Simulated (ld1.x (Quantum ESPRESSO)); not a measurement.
**A TM potential for europium, from input to tests**

Task: generate the file, and judge it by its errors in other configurations, its logarithmic derivatives, its ghosts and its cutoff.

Program: ld1.x (Quantum ESPRESSO) 7.5. Reference atom: LDA (PW92), scalar-relativistic, spherical and spin-unpolarised. All values are calculated.

## (1) The design

The settings as typed:

```json
{
  "element": "europium (Eu, Z = 63)",
  "type": "norm-conserving Troullier–Martins (Kleinman–Bylander form)",
  "frozen core": "[Kr] 4d10",
  "valence charge": "17",
  "reference configuration": "4f6 5s2 5p6 5d1 6s2 6p0",
  "partial waves": "5p (bound): rc 2.35 bohr; 5d (bound): rc 3.30 bohr; 4f (bound): rc 1.50 bohr; 5s (bound): rc 1.85 bohr",
  "occupied shells without a wave": "6s",
  "local potential": "the s channel",
  "core correction": "Bessel-smoothed model core inside 1.00 bohr"
}
```

The nodes and maxima of the atom's own shells, from an earlier all-electron run, set the scale for the radii.

All-electron outer shells of the reference configuration (LDA (PW92), scalar-relativistic, ld1.x):

| shell | level (eV) | outermost node (bohr) | outermost maximum (bohr) |
| --- | --- | --- | --- |
| 4p | -264.77 | 0.30 | 0.55 |
| 4d | -141.45 | 0.27 | 0.57 |
| 5s | -48.35 | 0.67 | 1.21 |
| 5p | -26.73 | 0.72 | 1.38 |
| 4f | -8.57 | – | 0.58 |
| 6s | -4.20 | 1.63 | 3.38 |
| 5d | -2.79 | 0.81 | 2.00 |
| 6p | -1.39 | 1.96 | 4.63 |

## (2) Generation

File Eu.in:

```
 &input
   title='Eu', zed=63., rel=1, dft='PW', iswitch=3,
   config='[Xe] 4f6 5d1 6s2 6p0',
   nld=4, rlderiv=3.60, eminld=-6.0, emaxld=5.0, deld=0.02
 /
 &inputp
   pseudotype=2, tm=.true., lloc=0,
   nlcc=.true., new_core_ps=.true., rcore=1.00,
   file_pseudopw='Eu.UPF', file_wfcaegen='ae.wfc', file_wfcncgen='nc.wfc', file_beta='beta', file_chi='chi'
 /
4
5P  2  1   6.00   0.00  2.35  2.35  0.0
5D  3  2   1.00   0.00  3.30  3.30  0.0
4F  4  3   6.00   0.00  1.50  1.50  0.0
5S  1  0   2.00   0.00  1.85  1.85  0.0
 &test
   configts(1)='4f6 5s2 5p6 5d1 6s2 6p0'
 /
```

Launch:

```
$ ld1.x < Eu.in > Eu.out
```

What the program wrote to Eu.out (without the banner and most projector matrices):

```text
     Program LD1 v.7.5
     --------------------------- All-electron run ----------------------------

     Eu
     scalar relativistic calculation

     atomic number is 63.00
     dft =PW   lsd =0 sic =0 latt =0  beta=0.20 tr2=1.0E-14
     Exchange-correlation= PW
                           (   1   4   0   0   0   0   0)
     mesh =1261 r(mesh) = 100.16965 a.u. xmin = -7.00 dx = 0.01250
     1 Ry =  13.60569312 eV, c = 137.03599908

     n l     nl                  e(Ry)          e(Ha)          e(eV)
     1 0     1S 1( 2.00)     -3552.2890     -1776.1445    -48331.3540
     2 0     2S 1( 2.00)      -583.8318      -291.9159     -7943.4358
     2 1     2P 1( 6.00)      -520.4456      -260.2228     -7081.0238
     3 0     3S 1( 2.00)      -128.8839       -64.4420     -1753.5555
     3 1     3P 1( 6.00)      -109.1587       -54.5794     -1485.1804
     4 0     4S 1( 2.00)       -25.9637       -12.9818      -353.2536
     4 1     4P 1( 6.00)       -19.4604        -9.7302      -264.7721
     3 2     3D 1(10.00)       -82.7257       -41.3628     -1125.5399
     5 0     5S 1( 2.00)        -3.5540        -1.7770       -48.3549
     5 1     5P 1( 6.00)        -1.9647        -0.9824       -26.7315
     4 2     4D 1(10.00)       -10.3963        -5.1981      -141.4484
     4 3     4F 1( 6.00)        -0.6301        -0.3150        -8.5726
     5 2     5D 1( 1.00)        -0.2052        -0.1026        -2.7920
     6 0     6S 1( 2.00)        -0.3089        -0.1544        -4.2024
     6 1     6P 1( 0.00)        -0.1025        -0.0512        -1.3943

     final scf error:  4.8E-15 reached in  25 iterations

     Etot =  -21673.108075 Ry,  -10836.554037 Ha, -294877.657488 eV

     Ekin =   23215.558351 Ry,   11607.779176 Ha,  315863.762605 eV
     Encl =  -52815.381740 Ry,  -26407.690870 Ha, -718589.876123 eV
     Eh   =    8395.203109 Ry,    4197.601554 Ha,  114222.557205 eV
     Exc  =    -468.487795 Ry,    -234.243898 Ha,   -6374.101175 eV

     normalization and overlap integrals

     s(1S/1S) =  1.000000  <r> =   0.0223  <r2> =    0.0007  r(max) =   0.0142
     s(2S/2S) =  1.000000  <r> =   0.0952  <r2> =    0.0107  r(max) =   0.0806
     s(2P/2P) =  1.000000  <r> =   0.0839  <r2> =    0.0086  r(max) =   0.0652
     s(3S/3S) =  1.000000  <r> =   0.2499  <r2> =    0.0713  r(max) =   0.2304
     s(3P/3P) =  1.000000  <r> =   0.2483  <r2> =    0.0714  r(max) =   0.2247
     s(4S/4S) =  1.000000  <r> =   0.5656  <r2> =    0.3611  r(max) =   0.5256
     s(4P/4P) =  1.000000  <r> =   0.5986  <r2> =    0.4076  r(max) =   0.5526
     s(3D/3D) =  1.000000  <r> =   0.2261  <r2> =    0.0601  r(max) =   0.1839
     s(5S/5S) =  1.000000  <r> =   1.3579  <r2> =    2.0750  r(max) =   1.2145
     s(5P/5P) =  1.000000  <r> =   1.5901  <r2> =    2.8751  r(max) =   1.3763
     s(4D/4D) =  1.000000  <r> =   0.6516  <r2> =    0.4927  r(max) =   0.5737
     s(4F/4F) =  1.000000  <r> =   0.8932  <r2> =    1.0520  r(max) =   0.5809
     s(5D/5D) =  1.000000  <r> =   2.8327  <r2> =    9.8785  r(max) =   2.0024
     s(6S/6S) =  1.000000  <r> =   4.0016  <r2> =   18.1956  r(max) =   3.3850
     s(6P/6P) =  1.000000  <r> =   5.5836  <r2> =   35.8643  r(max) =   4.6268

     ------------------------ End of All-electron run ------------------------

     --------------------- Generating NC pseudopotential ---------------------

      Generating local pot.: lloc=0, matching radius rcloc =   1.8500

      Computing core charge for nlcc:

       r > 1.01 : true rho core
      Core charge pseudized with two Bessel functions
      Integrated core pseudo-charge :  21.66

      Wfc   5P  rcut= 2.356  Using Troullier-Martins method

      Wfc   5D  rcut= 3.260  Using Troullier-Martins method

      Wfc   4F  rcut= 1.502  Using Troullier-Martins method

     ------------------- End of pseudopotential generation -------------------

     [... the all-electron block is printed once more ...]


     Computing logarithmic derivative in   3.58097

       Warning: n=4, l=3 expected 0 nodes, found 1
       Setting wfc to zero for this iteration
       (This warning will only be printed once per wavefunction)

     Computing logarithmic derivative in   3.58097
     Computing the partial wave expansion
       no projector for channel:   0
     R is outside the sphere for l=    1 j= 0.00
     R is outside the sphere for l=    2 j= 0.00
     R is outside the sphere for l=    3 j= 0.00

     ---------------------- Testing the pseudopotential ----------------------

     Eu
     scalar relativistic calculation

     atomic number is 63.00   valence charge is 17.00
     dft =PW   lsd =0 sic =0 latt =0  beta=0.20 tr2=1.0E-14
     mesh =1261 r(mesh) = 100.16965 xmin = -7.00 dx = 0.01250

     n l     nl             e AE (Ry)        e PS (Ry)    De AE-PS (Ry)
     4 3     4F   1( 6.00)       -0.63008       -0.63008        0.00000
     1 0     5S   1( 2.00)       -3.55402       -3.55402        0.00000
     2 1     5P   1( 6.00)       -1.96473       -1.96473        0.00000
     3 2     5D   1( 1.00)       -0.20521       -0.20521        0.00000
     2 0     6S   1( 2.00)       -0.30887       -0.33371        0.02484  !
     3 1     6P   1( 0.00)       -0.10248       -0.10431        0.00184

     eps = 1.6E-16  iter = 16

     Etot =  -21673.108075 Ry,  -10836.554037 Ha, -294877.657488 eV
     Etotps =  -249.781121 Ry,    -124.890560 Ha,   -3398.445277 eV

     Ekin =     170.429438 Ry,      85.214719 Ha,    2318.810627 eV
     Encl =    -370.752514 Ry,    -185.376257 Ha,   -5044.344932 eV
     Ehrt =     170.364744 Ry,      85.182372 Ha,    2317.930423 eV
     Ecxc =     -89.271179 Ry,     -44.635589 Ha,   -1214.596261 eV
     (Ecc =     -59.426513 Ry,     -29.713257 Ha,    -808.538899 eV)
     Epseu=    -130.551609 Ry,     -65.275805 Ha,   -1776.245133 eV

     ---------------------- End of pseudopotential test ----------------------
```

Run time: 2.5 s. Hardware: 1 thread of Neoverse-V2, shared host. This counts the later configuration tests of the new file too.

Partial waves on a coarse radial grid (AE all-electron, PS pseudo):

```
r (bohr)   4f AE   4f PS    5p AE   5p PS
   0.165  0.2436  0.0259   0.3070  0.0303
   0.330  0.7756  0.2961  -0.1958  0.1169
   0.495  1.0371  0.8409  -0.4673  0.2480
   0.660  1.0503  1.1985  -0.1540  0.4053
   0.825  0.9536  1.1491   0.2917  0.5667
   0.990  0.8256  0.9207   0.6378  0.7097
   1.155  0.6990  0.7209   0.8375  0.8149
   1.320  0.5858  0.5871   0.9141  0.8702
   1.485  0.4886  0.4886   0.9063  0.8734
   1.650  0.4071  0.4071   0.8478  0.8313
   1.815  0.3394  0.3394   0.7635  0.7579
   1.980  0.2834  0.2834   0.6696  0.6685
   2.145  0.2372  0.2372   0.5762  0.5761
   2.310  0.1990  0.1990   0.4890  0.4890
   2.475  0.1675  0.1675   0.4105  0.4105
   2.640  0.1413  0.1413   0.3419  0.3419
   2.805  0.1196  0.1196   0.2829  0.2829
   2.970  0.1015  0.1015   0.2329  0.2329
   3.135  0.0863  0.0863   0.1910  0.1910
   3.300  0.0736  0.0736   0.1560  0.1560
   3.465  0.0629  0.0629   0.1272  0.1272
   3.630  0.0538  0.0538   0.1034  0.1034
   3.795  0.0461  0.0461   0.0839  0.0839
   3.960  0.0396  0.0396   0.0679  0.0679
   4.125  0.0341  0.0341   0.0549  0.0549
   4.290  0.0293  0.0293   0.0443  0.0443
```

(Continued in part 2 of 2.)
